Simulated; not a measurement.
# H8C10 in a box: levels of theory, part 2 of 2

The task, for H8C10 in a box: compare levels of theory; the runs are relaxing the atoms and single point.

DFT PBE+D3(BJ), scalar-relativistic, plane waves, PAW, and further levels as typed in the inputs.

## (3) Single point: PBE

It takes the final geometry of step 2.

input.yaml reads:

```yaml
crystal:
  lattice:
    - [16.807447527, 0.0, 0.0]
    - [0.0, 15.52, 0.0]
    - [0.0, 0.0, 11.0]
  atoms:
    - { symbol: C, position: [0.500000807, 0.546241939, 0.5] }
    - { symbol: C, position: [0.4260691292, 0.5903679045, 0.5] }
    - { symbol: C, position: [0.3552571193, 0.5455878302, 0.5] }
    - { symbol: C, position: [0.3552571193, 0.4544121698, 0.5] }
    - { symbol: C, position: [0.4260691292, 0.4096320955, 0.5] }
    - { symbol: C, position: [0.500000807, 0.453758061, 0.5] }
    - { symbol: C, position: [0.6447447173, 0.5455876314, 0.5] }
    - { symbol: C, position: [0.5739327277, 0.5903676904, 0.5] }
    - { symbol: C, position: [0.5739327277, 0.4096323096, 0.5] }
    - { symbol: C, position: [0.6447447173, 0.4544123686, 0.5] }
    - { symbol: H, position: [0.4262964273, 0.6606803371, 0.5] }
    - { symbol: H, position: [0.2989007737, 0.5803572814, 0.5] }
    - { symbol: H, position: [0.2989007737, 0.4196427186, 0.5] }
    - { symbol: H, position: [0.4262964273, 0.3393196629, 0.5] }
    - { symbol: H, position: [0.7011005239, 0.5803575054, 0.5] }
    - { symbol: H, position: [0.5737055423, 0.6606803476, 0.5] }
    - { symbol: H, position: [0.5737055423, 0.3393196524, 0.5] }
    - { symbol: H, position: [0.7011005239, 0.4196424946, 0.5] }
scf:
  occupations: { method: fixed }
output:
  forces: true
hamiltonian:
  xc: pbe
kpoints:
  mp_grid: { grid: [1, 1, 1] }
```

The run is started by

```
> dft run input.yaml --threads 8 --pin off --max-ram 14336MiB --backend cpu --events-out ev --progress --plain --runs-dir out
```

Output (excerpt; [...] marks lines left out):

```text
[...]
SCF converged after 7 iterations
Free energy (F): -2636.650912 eV
[...]
E sigma→0 (E₀):  -2636.650912 eV
Fermi energy:    -5.104963 eV
[...]
--- Forces (eV/Å), atoms counted from 1 ---
  atom   1  C      0.00000000     0.00548805     0.00000000
  atom   2  C     -0.01325031     0.00665314     0.00000000
  atom   3  C     -0.01030365     0.00124033     0.00000000
  atom   4  C     -0.01030365    -0.00124033     0.00000000
  atom   5  C     -0.01325031    -0.00665314     0.00000000
  atom   6  C      0.00000000    -0.00548805     0.00000000
  atom   7  C      0.01030365     0.00124033     0.00000000
  atom   8  C      0.01325031     0.00665314     0.00000000
[...]
```

It took 22 s on 8 threads of AMD EPYC (Zen 3), shared host; peak memory 1.3 GiB.

## (4) Single point: LDA

It takes the final geometry of step 2.

Edit input.yaml of step 3 so:

```diff
@@ -29,3 +29,3 @@
 hamiltonian:
-  xc: pbe
+  xc: lda
 kpoints:
```

The run is started by

```
> dft run input.yaml --threads 8 --pin off --max-ram 14336MiB --backend cpu --events-out ev --progress --plain --runs-dir out
```

Output (excerpt; [...] marks lines left out):

```text
Warning: the atoms were moved onto the symmetric positions of the space group found under crystal.symmetry.tolerance 1.0e-5 (fractional; no operation is sought that the atoms, as they stand in a round, miss by more than twice it, and no atom is moved by as much as it), and the run uses [...]
Warning: RAYON_NUM_THREADS=8 ignored (pool sized by the plan → 8); use --threads N
[...]
[... 3 set-up lines as earlier in the session ...]
Functional definition: SPW92
[...]
Crystal: 18 atoms, lattice volume = 2869.367 Å³
Basis set: ecut = 420 eV, 56091 PW (Γ)
Bands: 42, of which v1, the nominal top of the filled ones, is band 24 counted from 1 (23 counted from 0)
Symmetry: 8 space group operations
Space group: Pmmm (ITA 47), of the structure as read, at distance tolerance 1.4e-4 Å
k-points: 1
[...]
SCF iter   1: F=—  HF=-2553.299224 eV  |F-HF|=—  |Δ(HF+E_count)|=         —  Δρ=2.04e-3  dr2=1.65e-1  ethr=1.77e-3  ⟨swp⟩=6.0  Hψ=168  notcnv=0  defer=16
[...]
SCF iter   7: F=-2553.266834 eV  HF=-2553.266834 eV  |F-HF|=4.73e-7  |Δ(HF+E_count)|=   1.63e-5  Δρ=1.57e-6  dr2=7.70e-8  ethr=2.08e-10  ⟨swp⟩=5.0  Hψ=144  notcnv=0
[...]
SCF converged after 7 iterations
Free energy (F): -2553.266834 eV
[...]
E sigma→0 (E₀):  -2553.266834 eV
Fermi energy:    -5.309092 eV
[...]
--- Forces (eV/Å), atoms counted from 1 ---
  atom   1  C      0.00000000    -0.05643380     0.00000000
  atom   2  C      0.01792100    -0.61501459     0.00000000
  atom   3  C      0.54863639    -0.30590428     0.00000000
  atom   4  C      0.54863639     0.30590428     0.00000000
  atom   5  C      0.01792100     0.61501459     0.00000000
  atom   6  C      0.00000000     0.05643380     0.00000000
  atom   7  C     -0.54863639    -0.30590428     0.00000000
  atom   8  C     -0.01792100    -0.61501459     0.00000000
[...]
```

Run time: 19 s. Hardware: 8 threads of AMD EPYC (Zen 3), shared host; peak memory 1.1 GiB.

## (5) Single point: PBE+D4

It takes the final geometry of step 2.

Edit input.yaml of step 4 so:

```diff
@@ -29,3 +29,4 @@
 hamiltonian:
-  xc: lda
+  xc: pbe
+  dispersion: d4
 kpoints:
```

The run is started by

```
> dft run input.yaml --threads 8 --pin off --max-ram 14336MiB --backend cpu --events-out ev --progress --plain --runs-dir out
```

Output (excerpt; [...] marks lines left out):

```text
Warning: the atoms were moved onto the symmetric positions of the space group found under crystal.symmetry.tolerance 1.0e-5 (fractional; no operation is sought that the atoms, as they stand in a round, miss by more than twice it, and no atom is moved by as much as it), and the run uses [...]
Warning: RAYON_NUM_THREADS=8 ignored (pool sized by the plan → 8); use --threads N
[...]
[... 4 set-up lines as earlier in the session ...]
[...]
Crystal: 18 atoms, lattice volume = 2869.367 Å³
Basis set: ecut = 420 eV, 56091 PW (Γ), exchange–correlation on 240×216×150 points (8 copies of the dense FFT grid, shifted against one another)
Bands: 42, of which v1, the nominal top of the filled ones, is band 24 counted from 1 (23 counted from 0)
[... 2 set-up lines as earlier in the session ...]
k-points: 1
[...]
SCF iter   1: F=—  HF=-2637.251748 eV  |F-HF|=—  |Δ(HF+E_count)|=         —  Δρ=9.12e-4  dr2=7.99e-2  ethr=1.77e-3  ⟨swp⟩=5.0  Hψ=165  notcnv=0  defer=16
[...]
SCF iter   7: F=-2637.243933 eV  HF=-2637.243933 eV  |F-HF|=2.06e-7  |Δ(HF+E_count)|=   7.90e-6  Δρ=2.63e-6  dr2=9.67e-8  ethr=2.08e-10  ⟨swp⟩=3.0  Hψ=130  notcnv=0
[...]
SCF converged after 7 iterations
Free energy (F): -2637.243933 eV
[...]
E sigma→0 (E₀):  -2637.243933 eV
Fermi energy:    -5.104963 eV
[...]
--- Forces (eV/Å), atoms counted from 1 ---
  atom   1  C     -0.00000000    -0.00494161     0.00000000
  atom   2  C      0.00261686    -0.01268335     0.00000000
  atom   3  C      0.01169973    -0.00635828     0.00000000
  atom   4  C      0.01169973     0.00635828     0.00000000
  atom   5  C      0.00261686     0.01268335     0.00000000
  atom   6  C      0.00000000     0.00494161     0.00000000
  atom   7  C     -0.01169973    -0.00635828     0.00000000
  atom   8  C     -0.00261686    -0.01268335     0.00000000
[...]
```

Wall time 19 s (8 threads of AMD EPYC (Zen 3), shared host); peak memory 1.3 GiB.

## (6) Single point: r2SCAN

It takes the final geometry of step 2.

Edit input.yaml of step 5 so:

```diff
@@ -29,4 +29,3 @@
 hamiltonian:
-  xc: pbe
-  dispersion: d4
+  xc: r2scan
 kpoints:
```

The run is started by

```
> dft run input.yaml --threads 8 --pin off --max-ram 14336MiB --backend cpu --events-out ev --progress --plain --runs-dir out
```

Output (excerpt; [...] marks lines left out):

```text
Warning: the atoms were moved onto the symmetric positions of the space group found under crystal.symmetry.tolerance 1.0e-5 (fractional; no operation is sought that the atoms, as they stand in a round, miss by more than twice it, and no atom is moved by as much as it), and the run uses [...]
Warning: RAYON_NUM_THREADS=8 ignored (pool sized by the plan → 8); use --threads N
[...]
[... 1 set-up line as earlier in the session ...]
Pseudopotential: C, paw, valence charge 4, recommended cutoff 500 eV (meta_gga), C.paw
Pseudopotential: H, paw, valence charge 1, recommended cutoff 500 eV (meta_gga), H.paw
Functional definition: r2SCAN
[...]
Crystal: 18 atoms, lattice volume = 2869.367 Å³
Basis set: ecut = 500 eV, 72933 PW (Γ), exchange–correlation on 500×480×324 points (64 copies of the dense FFT grid, shifted against one another)
Bands: 42, of which v1, the nominal top of the filled ones, is band 24 counted from 1 (23 counted from 0)
[... 2 set-up lines as earlier in the session ...]
k-points: 1
[...]
SCF iter   1: F=—  HF=-2644.119851 eV  |F-HF|=—  |Δ(HF+E_count)|=         —  Δρ=1.46e-3  dr2=7.63e-2  dr2_τ=2.06e0  ethr=1.77e-3  ⟨swp⟩=5.0  Hψ=171  notcnv=0  defer=16
[...]
SCF iter   8: F=-2644.096846 eV  HF=-2644.096846 eV  |F-HF|=1.30e-7  |Δ(HF+E_count)|=   2.74e-7  Δρ=1.28e-6  dr2=3.22e-8  dr2_τ=3.37e-9  ethr=2.08e-10  ⟨swp⟩=5.0  Hψ=125  notcnv=0
[...]
SCF converged after 8 iterations
Free energy (F): -2644.096846 eV
[...]
E sigma→0 (E₀):  -2644.096846 eV
Fermi energy:    -5.211582 eV
[...]
--- Forces (eV/Å), atoms counted from 1 ---
  atom   1  C      0.00000000    -0.03626960     0.00000000
  atom   2  C     -0.06743526    -0.03153981     0.00000000
  atom   3  C      0.07728684     0.03205138     0.00000000
  atom   4  C      0.07728684    -0.03205138     0.00000000
  atom   5  C     -0.06743526     0.03153981     0.00000000
  atom   6  C      0.00000000     0.03626960     0.00000000
  atom   7  C     -0.07728684     0.03205138     0.00000000
  atom   8  C      0.06743526    -0.03153981     0.00000000
[...]
```

Wall time 73 s (8 threads of AMD EPYC (Zen 3), shared host); peak memory 6.2 GiB.

## (7) Single point: r2SCAN+rVV10

It takes the final geometry of step 2.

Edit input.yaml of step 6 so:

```diff
@@ -30,2 +30,3 @@
   xc: r2scan
+  dispersion: rvv10
 kpoints:
```

The run is started by

```
> dft run input.yaml --threads 8 --pin off --max-ram 14336MiB --backend cpu --events-out ev --progress --plain --runs-dir out
```

Output (excerpt; [...] marks lines left out):

```text
[...]
SCF converged after 8 iterations
Free energy (F): -2641.404275 eV
[...]
E sigma→0 (E₀):  -2641.404275 eV
Fermi energy:    -5.188280 eV
[...]
--- Forces (eV/Å), atoms counted from 1 ---
  atom   1  C      0.00000000    -0.04241215     0.00000000
  atom   2  C     -0.06103316    -0.04086624     0.00000000
  atom   3  C      0.08539528     0.02635296     0.00000000
  atom   4  C      0.08539528    -0.02635296     0.00000000
  atom   5  C     -0.06103316     0.04086624     0.00000000
  atom   6  C      0.00000000     0.04241215     0.00000000
  atom   7  C     -0.08539528     0.02635296     0.00000000
  atom   8  C      0.06103316    -0.04086624     0.00000000
[...]
```

It took 2.2 min on 8 threads of AMD EPYC (Zen 3), shared host; peak memory 8.4 GiB.

## (8) Single point: custom functional+rVV10

It takes the final geometry of step 2.

Edit input.yaml of step 7 so:

```diff
@@ -29,3 +29,3 @@
 hamiltonian:
-  xc: r2scan
+  xc: { exchange: rpw86, correlation: pbe }
   dispersion: rvv10
```

The run is started by

```
> dft run input.yaml --threads 8 --pin off --max-ram 14336MiB --backend cpu --events-out ev --progress --plain --runs-dir out
```

Output (excerpt; [...] marks lines left out):

```text
[...]
SCF converged after 8 iterations
Free energy (F): -2668.201631 eV
[...]
E sigma→0 (E₀):  -2668.201631 eV
Fermi energy:    -5.120229 eV
[...]
--- Forces (eV/Å), atoms counted from 1 ---
  atom   1  C      0.00000000     0.03520000     0.00000000
  atom   2  C     -0.02588807     0.14365097     0.00000000
  atom   3  C     -0.13022871     0.08877583     0.00000000
  atom   4  C     -0.13022871    -0.08877583     0.00000000
  atom   5  C     -0.02588807    -0.14365097     0.00000000
  atom   6  C      0.00000000    -0.03520000     0.00000000
  atom   7  C      0.13022871     0.08877583     0.00000000
  atom   8  C      0.02588807     0.14365097     0.00000000
[...]
```

Wall time 35 s (8 threads of AMD EPYC (Zen 3), shared host); peak memory 2.3 GiB.

## (9) Summary of results

What follows sums up all 2 parts.

```
step                    level  energy (eV)  gap on the mesh (eV)     time
   2               PBE+D3(BJ)    -2637.229                  3.39     99 s
   3                      PBE    -2636.651                   n/a     22 s
   4                      LDA    -2553.267                   n/a     19 s
   5                   PBE+D4    -2637.244                   n/a     19 s
   6                   r2SCAN    -2644.097                   n/a     73 s
   7             r2SCAN+rVV10    -2641.404                   n/a  2.2 min
   8  custom functional+rVV10    -2668.202                   n/a     35 s
```

Totals of different systems or levels have different zeros; only balanced differences at one level mean anything.

The rows set the runs side by side; convergence of the settings was not tested in this session.
